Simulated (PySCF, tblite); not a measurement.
# BeH4NO+, ions with solvent: NMR shifts, interaction energy, infrared bands, spin-spin couplings and core binding energies, part 4 of 4

tblite 0.8.0 and PySCF 2.14.0. Atoms count from 0, parts from 1.

## Step 10: X-ray photoelectron lines: SCAN, X2C

Job settings and geometry (Å):

```
{"job": {"kind": "xps", "holes": 3}, "charge": 1, "multiplicity": 1, "parts": [{"atoms": "0-0", "charge": 2, "multiplicity": 1}, {"atoms": "1-2", "charge": -1, "multiplicity": 1}, {"atoms": "3-6", "charge": 0, "multiplicity": 1}]}
Be     1.103366    -0.604262     0.714725
O      1.759824     0.455707     0.182126
H      2.195162     1.213465    -0.195098
N      0.313174    -1.895472     1.362937
H      0.404524    -1.957588     2.384236
H     -0.697766    -1.880942     1.179561
H      0.643004    -2.799387     1.003471
```

Method: delta-SCF UKS SCAN, pcX-2 on the ionised atom, pcseg-1 elsewhere, spin-free X2C.

What it wrote:

```text
ground state, core basis on atom 0 (Be), 75 functions
  cycle   1  E = -146.83992323  |g| = 8.00e-01
  cycle   2  E = -146.46323114  |g| = 1.58e+00
  cycle   3  E = -146.95622123  |g| = 1.53e-01
  cycle   4  E = -146.96139840  |g| = 5.79e-02
  cycle   5  E = -146.96203302  |g| = 1.77e-02
  cycle   6  E = -146.96210334  |g| = 1.38e-03
  cycle   7  E = -146.96210338  |g| = 1.32e-04
  E(ground) = -146.97152174 Eh
hole in Be 1s of atom 0
  cycle   1  E = -142.03156613  |g| = 8.48e-01
  cycle   2  E = -141.67900585  |g| = 1.16e+00
  cycle   3  E = -142.09537166  |g| = 6.36e-01
  cycle   4  E = -142.25954622  |g| = 8.73e-02
  cycle   5  E = -142.26284129  |g| = 3.65e-02
  cycle   6  E = -142.26333737  |g| = 1.72e-02
  cycle   7  E = -142.26348578  |g| = 4.76e-03
  cycle   8  E = -142.26351072  |g| = 1.63e-03
  cycle   9  E = -142.26352030  |g| = 7.09e-04
  cycle  10  E = -142.26352148  |g| = 9.31e-05
  E(ion) = -142.27349685 Eh   <S^2> = 0.7774   hole on atom = 1.000   binding energy = 127.840 eV
ground state, core basis on atom 1 (O), 88 functions
  cycle   1  E = -147.00551340  |g| = 9.35e-02
  cycle   2  E = -147.00549927  |g| = 2.28e-02
  cycle   3  E = -147.00530440  |g| = 4.05e-02
  cycle   4  E = -147.00558546  |g| = 2.02e-03
  cycle   5  E = -147.00558601  |g| = 5.52e-04
  cycle   6  E = -147.00558593  |g| = 6.76e-05
  E(ground) = -147.00897840 Eh
hole in O 1s of atom 1
  cycle   1  E = -126.22903062  |g| = 2.22e+00
  cycle   2  E = -126.11804703  |g| = 2.00e+00
  cycle   3  E = -127.01696347  |g| = 2.51e-01
  cycle   4  E = -127.02832369  |g| = 2.58e-02
  cycle   5  E = -127.02834143  |g| = 2.30e-02
  cycle   6  E = -127.02856582  |g| = 3.21e-03
  cycle   7  E = -127.02857070  |g| = 8.14e-04
  cycle   8  E = -127.02857143  |g| = 1.43e-04
  E(ion) = -127.03429565 Eh   <S^2> = 0.7608   hole on atom = 1.000   binding energy = 543.539 eV
ground state, core basis on atom 3 (N), 88 functions
  cycle   1  E = -146.98441133  |g| = 1.28e-01
  cycle   2  E = -146.97845194  |g| = 2.05e-01
  cycle   3  E = -146.98647206  |g| = 2.16e-02
  cycle   4  E = -146.98656151  |g| = 4.13e-03
  cycle   5  E = -146.98656386  |g| = 1.04e-03
  cycle   6  E = -146.98656414  |g| = 5.61e-05
  E(ground) = -146.99096769 Eh
hole in N 1s of atom 3
  cycle   1  E = -131.09613543  |g| = 1.84e+00
  cycle   2  E = -130.20476568  |g| = 2.05e+00
  cycle   3  E = -131.52283757  |g| = 7.56e-01
  cycle   4  E = -131.68953091  |g| = 4.15e-01
  cycle   5  E = -131.74923124  |g| = 7.96e-02
  cycle   6  E = -131.75208360  |g| = 2.13e-02
  cycle   7  E = -131.75233627  |g| = 4.51e-03
  cycle   8  E = -131.75235243  |g| = 1.80e-03
  cycle   9  E = -131.75235544  |g| = 3.30e-04
  E(ion) = -131.75594326 Eh   <S^2> = 0.7631   hole on atom = 1.000   binding energy = 414.566 eV

== part 1 alone, relaxed ==
ground state, core basis on atom 0 (Be), 27 functions
  cycle   1  E = -13.65884469  |g| = 9.23e-02
  cycle   2  E = -13.65953051  |g| = 1.44e-02
  cycle   3  E = -13.65954021  |g| = 3.18e-03
  cycle   4  E = -13.65954109  |g| = 1.46e-03
  cycle   5  E = -13.65954107  |g| = 1.36e-04
  E(ground) = -13.65954121 Eh
hole in Be 1s of atom 0
  cycle   1  E = -7.94593762  |g| = 7.05e-01
  cycle   2  E = -8.13105024  |g| = 1.68e+00
  cycle   3  E = -8.16637859  |g| = 1.57e+00
  cycle   4  E = -0.92163878  |g| = 2.44e+00
  cycle   5  E = -0.92162788  |g| = 2.44e+00
  cycle   6  E = 84.36291718  |g| = 2.00e+02
  cycle   7  E = 84.36220469  |g| = 2.00e+02
  cycle   8  E = 84.35079729  |g| = 2.00e+02
  cycle   9  E = 84.68777615  |g| = 2.03e+02
  cycle  10  E = 85.32972955  |g| = 2.08e+02
  cycle  11  E = 84.87283345  |g| = 2.04e+02
  cycle  12  E = 95.45844991  |g| = 2.88e+02
  cycle  13  E = 129.16615857  |g| = 5.14e+02
  cycle  14  E = 153.61027891  |g| = 6.27e+02
  cycle  15  E = 2526.89637984  |g| = 2.60e+03
  cycle  16  E = 50.17113678  |g| = 1.45e+02
  cycle  17  E = 269.55283965  |g| = 7.54e+02
  cycle  18  E = 266.85219750  |g| = 7.41e+02
  cycle  19  E = 8.00372303  |g| = 6.31e+01
  cycle  20  E = 299.21989604  |g| = 7.67e+02
  cycle  21  E = 269.94974213  |g| = 6.69e+02
  cycle  22  E = 5508.90765673  |g| = 2.47e+03
  cycle  23  E = 5497.31428835  |g| = 2.44e+03
  cycle  24  E = 2.58276157  |g| = 4.99e+01
  cycle  25  E = 2.58983664  |g| = 4.90e+01
  cycle  26  E = 5280.20934573  |g| = 2.32e+03
  cycle  27  E = 2.95023719  |g| = 6.50e+01
  cycle  28  E = 3.00130488  |g| = 6.46e+01
  cycle  29  E = 83.46072034  |g| = 3.78e+02
  cycle  30  E = 76.85279871  |g| = 3.89e+02
  cycle  31  E = 77.75318933  |g| = 3.93e+02
  cycle  32  E = 74.77359001  |g| = 3.80e+02
  cycle  33  E = 74.22831018  |g| = 3.78e+02
  cycle  34  E = 73.35856706  |g| = 3.79e+02
  cycle  35  E = 78.98067722  |g| = 3.88e+02
  cycle  36  E = 71.46476774  |g| = 3.65e+02
  cycle  37  E = 71.61307052  |g| = 3.67e+02
  cycle  38  E = 5349.93676889  |g| = 2.30e+03
  cycle  39  E = 5375.35592184  |g| = 2.32e+03
  cycle  40  E = 5365.60153255  |g| = 2.31e+03
  cycle  41  E = 5325.23680164  |g| = 2.29e+03
  cycle  42  E = 1094.27866149  |g| = 1.69e+03
  cycle  43  E = 620.04764046  |g| = 1.19e+03
  cycle  44  E = 5319.31280607  |g| = 2.29e+03
  cycle  45  E = 7797.50446841  |g| = 3.44e+03
  cycle  46  E = 758.18989294  |g| = 1.32e+03
  cycle  47  E = -0.44072136  |g| = 1.58e+01
  cycle  48  E = -0.15569150  |g| = 6.67e+00
  cycle  49  E = 5510.53698273  |g| = 2.24e+03
  cycle  50  E = 5472.51707801  |g| = 2.32e+03
hole again with damping 0.5
  cycle   1  E = -7.94593762  |g| = 7.05e-01
  cycle   2  E = -8.13105024  |g| = 1.68e+00
  cycle   3  E = -8.26206229  |g| = 1.31e+00
  cycle   4  E = -8.31269201  |g| = 1.14e+00
  cycle   5  E = -8.34211570  |g| = 1.09e+00
  cycle   6  E = -8.28585891  |g| = 1.24e+00
  cycle   7  E = 33.97556406  |g| = 8.58e+01
  cycle   8  E = 33.93744884  |g| = 8.58e+01
  cycle   9  E = -8.23501582  |g| = 2.04e+00
  cycle  10  E = -8.23630921  |g| = 2.03e+00
  cycle  11  E = 54.77357128  |g| = 2.29e+02
  cycle  12  E = 54.77356016  |g| = 2.29e+02
  cycle  13  E = 54.77355925  |g| = 2.29e+02
  cycle  14  E = 4308.64953737  |g| = 2.73e+03
  cycle  15  E = 4513.10740446  |g| = 2.68e+03
  cycle  16  E = 3402.10965803  |g| = 2.75e+03
  cycle  17  E = 5027.20280721  |g| = 2.50e+03
  cycle  18  E = 4945.71082388  |g| = 2.54e+03
  cycle  19  E = 4880.56014992  |g| = 2.56e+03
  cycle  20  E = 6111.91071601  |g| = 2.99e+03
  cycle  21  E = 6563.60986054  |g| = 3.20e+03
  cycle  22  E = 1207.07504723  |g| = 2.23e+03
  cycle  23  E = 1206.01956215  |g| = 2.23e+03
  cycle  24  E = 1208.56220293  |g| = 2.24e+03
  cycle  25  E = 594.82588521  |g| = 8.62e+02
  cycle  26  E = 572.02351842  |g| = 8.54e+02
  cycle  27  E = 2.77809555  |g| = 4.80e+01
  cycle  28  E = 24.48973084  |g| = 1.39e+02
  cycle  29  E = 27.07318429  |g| = 1.64e+02
  cycle  30  E = 57.58574593  |g| = 2.68e+02
  cycle  31  E = 57.51096068  |g| = 2.68e+02
  cycle  32  E = 57.76484278  |g| = 2.69e+02
  cycle  33  E = 56.75704773  |g| = 2.65e+02
  cycle  34  E = 2400.60689415  |g| = 2.51e+03
  cycle  35  E = 2400.60762352  |g| = 2.51e+03
  cycle  36  E = 2402.00590037  |g| = 2.51e+03
  cycle  37  E = 2393.77833556  |g| = 2.51e+03
  cycle  38  E = 2489.72087537  |g| = 2.57e+03
  cycle  39  E = 2498.39977936  |g| = 2.58e+03
  cycle  40  E = 2501.84528352  |g| = 2.58e+03
  cycle  41  E = 2473.15744220  |g| = 2.57e+03
  cycle  42  E = 5.54326850  |g| = 1.77e+01
  cycle  43  E = 5.47254445  |g| = 1.84e+01
  cycle  44  E = 5691.85672696  |g| = 2.02e+03
  cycle  45  E = 7917.35849674  |g| = 3.12e+03
  cycle  46  E = 7937.67072527  |g| = 3.11e+03
  cycle  47  E = 8042.22227303  |g| = 3.03e+03
  cycle  48  E = 8045.11460381  |g| = 3.03e+03
  cycle  49  E = 5772.22551669  |g| = 1.92e+03
  cycle  50  E = 5283.67366576  |g| = 2.33e+03
  cycle  51  E = 5289.58183134  |g| = 2.33e+03
  cycle  52  E = 5284.39840740  |g| = 2.33e+03
  cycle  53  E = 543.45588116  |g| = 7.73e+02
  cycle  54  E = 7.18884184  |g| = 4.48e+01
  cycle  55  E = 7.50073370  |g| = 4.91e+01
  cycle  56  E = 9.96738799  |g| = 4.59e+01
  cycle  57  E = 9.89690675  |g| = 5.08e+01
  cycle  58  E = 1962.06364734  |g| = 2.37e+03
  cycle  59  E = 24.20862977  |g| = 2.68e+02
  cycle  60  E = 9.67311095  |g| = 5.17e+01
  cycle  61  E = 5337.17378988  |g| = 2.31e+03
  cycle  62  E = 5339.71704754  |g| = 2.31e+03
  cycle  63  E = 5307.09648231  |g| = 2.30e+03
  cycle  64  E = 5308.54145363  |g| = 2.30e+03
  cycle  65  E = 10676.01033692  |g| = 3.26e+03
  cycle  66  E = 10710.96637768  |g| = 3.25e+03
  cycle  67  E = 5357.06283589  |g| = 2.30e+03
  cycle  68  E = 403.79477832  |g| = 1.03e+03
  cycle  69  E = 175.56330714  |g| = 6.81e+02
  cycle  70  E = 9.21456916  |g| = 5.99e+01
  cycle  71  E = 1563.17699055  |g| = 2.28e+03
  cycle  72  E = 1561.14065522  |g| = 2.28e+03
  cycle  73  E = 2019.60303552  |g| = 2.34e+03
  cycle  74  E = 2226.82494642  |g| = 2.38e+03
  cycle  75  E = 1742.95660987  |g| = 2.32e+03
  cycle  76  E = 418.82207759  |g| = 4.16e+02
  cycle  77  E = 345.26634401  |g| = 4.27e+02
  cycle  78  E = 568.23658280  |g| = 1.18e+03
  cycle  79  E = 715.01568122  |g| = 1.54e+03
  cycle  80  E = 966.49112572  |g| = 1.93e+03
hole again, all orbitals by overlap
  cycle   1  E = -7.94593762  |g| = 7.05e-01
  cycle   2  E = -8.00166110  |g| = 1.23e-02
  cycle   3  E = -8.00166707  |g| = 6.39e-03
  cycle   4  E = -8.00166871  |g| = 3.36e-03
  cycle   5  E = -8.00166910  |g| = 1.85e-03
  cycle   6  E = -8.00166946  |g| = 7.20e-04
  cycle   7  E = -8.00166925  |g| = 7.04e-04
  cycle   8  E = -8.00166945  |g| = 6.02e-04
  cycle   9  E = -8.00166933  |g| = 7.28e-04
  cycle  10  E = -8.00166929  |g| = 7.80e-04
  cycle  11  E = -8.00166937  |g| = 7.82e-04
  cycle  12  E = -8.00166935  |g| = 7.81e-04
  cycle  13  E = -8.00166939  |g| = 7.77e-04
  cycle  14  E = -8.00166937  |g| = 7.81e-04
  cycle  15  E = -8.00166940  |g| = 7.86e-04
  cycle  16  E = -8.00166949  |g| = 7.77e-04
  cycle  17  E = -8.00166944  |g| = 7.79e-04
  cycle  18  E = -8.00166938  |g| = 7.85e-04
  cycle  19  E = -8.00166936  |g| = 8.44e-04
  cycle  20  E = -8.00166938  |g| = 8.62e-04
  cycle  21  E = -8.00166939  |g| = 8.52e-04
  cycle  22  E = -8.00166947  |g| = 8.48e-04
  cycle  23  E = -8.00166935  |g| = 8.57e-04
  cycle  24  E = -8.00166941  |g| = 8.65e-04
  cycle  25  E = -8.00166934  |g| = 8.50e-04
  cycle  26  E = -8.00166942  |g| = 1.01e-03
  cycle  27  E = -8.00166937  |g| = 9.36e-04
  cycle  28  E = -8.00166921  |g| = 7.89e-04
  cycle  29  E = -8.00166929  |g| = 7.85e-04
  cycle  30  E = -8.00166947  |g| = 7.74e-04
  cycle  31  E = -8.00166935  |g| = 7.57e-04
  cycle  32  E = -8.00166921  |g| = 7.58e-04
  cycle  33  E = -8.00166942  |g| = 7.65e-04
  cycle  34  E = -8.00166943  |g| = 8.35e-04
  cycle  35  E = -8.00166914  |g| = 7.62e-04
  cycle  36  E = -8.00166940  |g| = 7.91e-04
  cycle  37  E = -8.00166934  |g| = 7.83e-04
  cycle  38  E = -8.00166941  |g| = 1.01e-03
  cycle  39  E = -8.00164200  |g| = 1.42e-02
  cycle  40  E = -8.00166913  |g| = 1.73e-03
  cycle  41  E = -8.00166867  |g| = 2.22e-03
  cycle  42  E = -8.00166865  |g| = 2.31e-03
  cycle  43  E = -8.00166243  |g| = 7.02e-03
  cycle  44  E = -8.00164167  |g| = 1.40e-02
  cycle  45  E = -8.00163559  |g| = 1.61e-02
  cycle  46  E = -8.00157761  |g| = 2.61e-02
  cycle  47  E = -8.00166852  |g| = 2.64e-03
  cycle  48  E = -8.00165895  |g| = 8.74e-03
  cycle  49  E = -8.00166339  |g| = 6.70e-03
  cycle  50  E = -8.00164979  |g| = 1.26e-02
  cycle  51  E = -8.00166288  |g| = 6.81e-03
  cycle  52  E = -8.00166530  |g| = 5.43e-03
  cycle  53  E = -7.95616781  |g| = 5.98e-01
  cycle  54  E = -7.99293966  |g| = 2.59e-01
  cycle  55  E = -7.98854482  |g| = 3.27e-01
  cycle  56  E = -7.98590234  |g| = 3.42e-01
  cycle  57  E = -7.91469749  |g| = 8.18e-01
  cycle  58  E = -7.93298530  |g| = 6.71e-01
  cycle  59  E = -7.98191374  |g| = 3.76e-01
  cycle  60  E = -7.98545909  |g| = 3.61e-01
  cycle  61  E = -7.98676563  |g| = 3.40e-01
  cycle  62  E = -7.97937204  |g| = 4.39e-01
  cycle  63  E = -7.91833176  |g| = 9.62e-01
  cycle  64  E = -7.83552381  |g| = 1.37e+00
  cycle  65  E = -5.89634921  |g| = 4.65e+00
  cycle  66  E = -7.64963093  |g| = 1.83e+00
  cycle  67  E = -7.75150002  |g| = 1.59e+00
  cycle  68  E = -7.71152651  |g| = 1.67e+00
  cycle  69  E = -4.25204779  |g| = 5.54e+00
  cycle  70  E = -5.48289591  |g| = 4.67e+00
  cycle  71  E = -5.21072191  |g| = 5.12e+00
  cycle  72  E = -7.56083613  |g| = 1.99e+00
  cycle  73  E = -4.04824730  |g| = 6.71e+00
  cycle  74  E = -4.56250194  |g| = 5.55e+00
  cycle  75  E = -5.25571841  |g| = 5.55e+00
  cycle  76  E = -0.12983003  |g| = 1.01e+01
  cycle  77  E = -1.49301801  |g| = 9.23e+00
  cycle  78  E = -0.52401968  |g| = 1.06e+01
  cycle  79  E = -2.29846866  |g| = 6.28e+00
  cycle  80  E = -1.31336146  |g| = 7.64e+00
  E(ion) = -1.31336246 Eh   <S^2> = 0.7500   hole on atom = 1.000   binding energy = 335.957 eV

== part 2 alone, relaxed ==
ground state, core basis on atom 0 (O), 50 functions
  cycle   1  E = -75.57475531  |g| = 1.14e+00
  cycle   2  E = -74.77077771  |g| = 2.24e+00
  cycle   3  E = -75.82833769  |g| = 1.03e-01
  cycle   4  E = -75.83049260  |g| = 1.09e-02
  cycle   5  E = -75.83050113  |g| = 4.79e-03
  cycle   6  E = -75.83050515  |g| = 3.06e-04
  E(ground) = -75.82839378 Eh
hole in O 1s of atom 0
  cycle   1  E = -55.64698879  |g| = 2.21e+00
  cycle   2  E = -55.38246461  |g| = 2.12e+00
  cycle   3  E = -56.43437381  |g| = 2.86e-01
  cycle   4  E = -56.45070953  |g| = 2.37e-02
  cycle   5  E = -56.45086245  |g| = 9.29e-03
  cycle   6  E = -56.45089217  |g| = 1.88e-03
  cycle   7  E = -56.45089515  |g| = 4.27e-04
  E(ion) = -56.45086020 Eh   <S^2> = 0.7635   hole on atom = 1.000   binding energy = 527.290 eV

== part 3 alone, relaxed ==
ground state, core basis on atom 0 (N), 60 functions
  cycle   1  E = -56.53554697  |g| = 4.41e-01
  cycle   2  E = -56.47620222  |g| = 6.95e-01
  cycle   3  E = -56.57730664  |g| = 2.60e-02
  cycle   4  E = -56.57738371  |g| = 5.68e-03
  cycle   5  E = -56.57738659  |g| = 1.53e-03
  cycle   6  E = -56.57738696  |g| = 2.91e-05
  E(ground) = -56.57676625 Eh
hole in N 1s of atom 0
  cycle   1  E = -41.01427910  |g| = 1.84e+00
  cycle   2  E = -40.68940573  |g| = 1.86e+00
  cycle   3  E = -41.65374265  |g| = 2.82e-01
  cycle   4  E = -41.67430945  |g| = 1.72e-02
  cycle   5  E = -41.67440186  |g| = 6.99e-03
  cycle   6  E = -41.67442400  |g| = 1.61e-03
  cycle   7  E = -41.67442609  |g| = 5.37e-04
  cycle   8  E = -41.67442624  |g| = 1.10e-04
  E(ion) = -41.67333462 Eh   <S^2> = 0.7639   hole on atom = 1.000   binding energy = 405.543 eV
```

It took 19 s on 1 thread of Arm Neoverse N1, shared host; peak memory 0.46 GiB.

Binding energies by hole, beside the orbital energy of the ground state; the difference holds orbital relaxation and, for a density functional, its self-interaction error:

```tsv
hole	stands for	environment	ΔSCF (eV)	−ε (eV)	⟨S²⟩
Be1s on Be0	Be0	Be bonded to N, O	127.84	113.2	0.777
O1s on O1	O1	oxygen bonded to Be, H	543.54	521.3	0.761
N1s on N3	N3	nitrogen bonded to Be, 3 H	414.57	394.3	0.763
```

Against the parts alone, each relaxed by itself:

```tsv
hole	alone (eV)	in the cluster	change (eV)
O1s on O1	527.29	543.54	+16.25
N1s on N3	405.54	414.57	+9.02
```

## Step 11: Comparing the runs

Energies in kcal/mol, with wall time:

```tsv
run	counterpoise	BSSE	electrostatic	Pauli	orbital	dispersion	correlation	time
wB97M-D3(BJ)/def2-TZVPD	-607.6	0.48	-505.3	115.4	-216.4	-1.80	–	44 s
PBE0-D3(BJ)/def2-TZVPD	-612.5	0.52	-506.7	113.6	-218.8	-1.08	–	10 s
MP2/aug-cc-pVTZ	-598.2	1.82	-531.2	119.0	-199.2	–	11.40	7.8 s
```

## Step 12: Summary of results

What follows sums up all 4 parts.

| quantity | value |
| --- | --- |
| binding energy (GFN2-xTB) | -1101.3 kcal/mol (rough: tight binding is poor for bare ions) |
| point group | C3v |
| rotational constants (main isotopes) | 187.61, 5.86, 5.86 GHz |
| shieldings of H, Be, O, N (PBE0/aug-pcSseg-2, a mean where the table joins atoms) | H2 28.0, H4 28.1, Be0 106.5, O1 286.5, N3 254.8 ppm |
| largest proton shift on binding | H2, +8.36 ppm |
| interaction energy, counterpoise (wB97M-D3(BJ)/def2-TZVPD) | -607.6 kcal/mol |
| superposition error | 0.48 kcal/mol |
| binding energy (with deformation) | -607.2 kcal/mol |
| strongest single infrared mode (PBE0-D3(BJ)/def2-SVPD) | 4086 cm⁻¹ |
| largest coupling of the table (B3LYP/pcJ-1) | $^{1}J$(O,H) O1–H2, -157.8 Hz |
| Be1s binding energies, SCAN/pcX-2 | Be0 127.84 eV |
| O1s binding energies, SCAN/pcX-2 | O1 543.54 eV |
| N1s binding energies, SCAN/pcX-2 | N3 414.57 eV |
| range of the interaction energy over the runs of this table | -612.5 to -598.2 kcal/mol |

What this shows: In the one minimum found, at its xTB geometry, the leading contact, judged by the atoms' radii, is Be0···O1 (bond, 1.34 Å). Further contacts there: Be0···N3 (bond, 1.69 Å). A later relaxation moves these distances. The start of the PBE0/def2-SVPD relaxation was shaken at random by about 0.01 Å, so part of the energy gained, and of the first lengths quoted, undoes that. Relaxing lowered the energy by 0.036 eV in 8 steps; the close pair that moved most is N3–H5, from 1.057 to 1.028 Å. At PBE0/aug-pcSseg-2: Shielding is most anisotropic at O1 (span 186 ppm, paramagnetic term -92 ppm). On binding (GIAO PBE0/aug-pcSseg-2 NMR shielding, non-relativistic, gas phase), H2 moves most among the protons, 8.36 ppm downfield. The reference is the separated ions, which need not be the lowest way to part; the binding energy is no measure of stability. Tight binding gave -1101.3 kcal/mol, far from this level. No mode is imaginary at PBE0-D3(BJ)/def2-SVPD; the softest lies at 249 cm⁻¹. The interaction energy runs from -612.5 (PBE0-D3(BJ)/def2-TZVPD) to -598.2 kcal/mol (MP2/aug-cc-pVTZ).
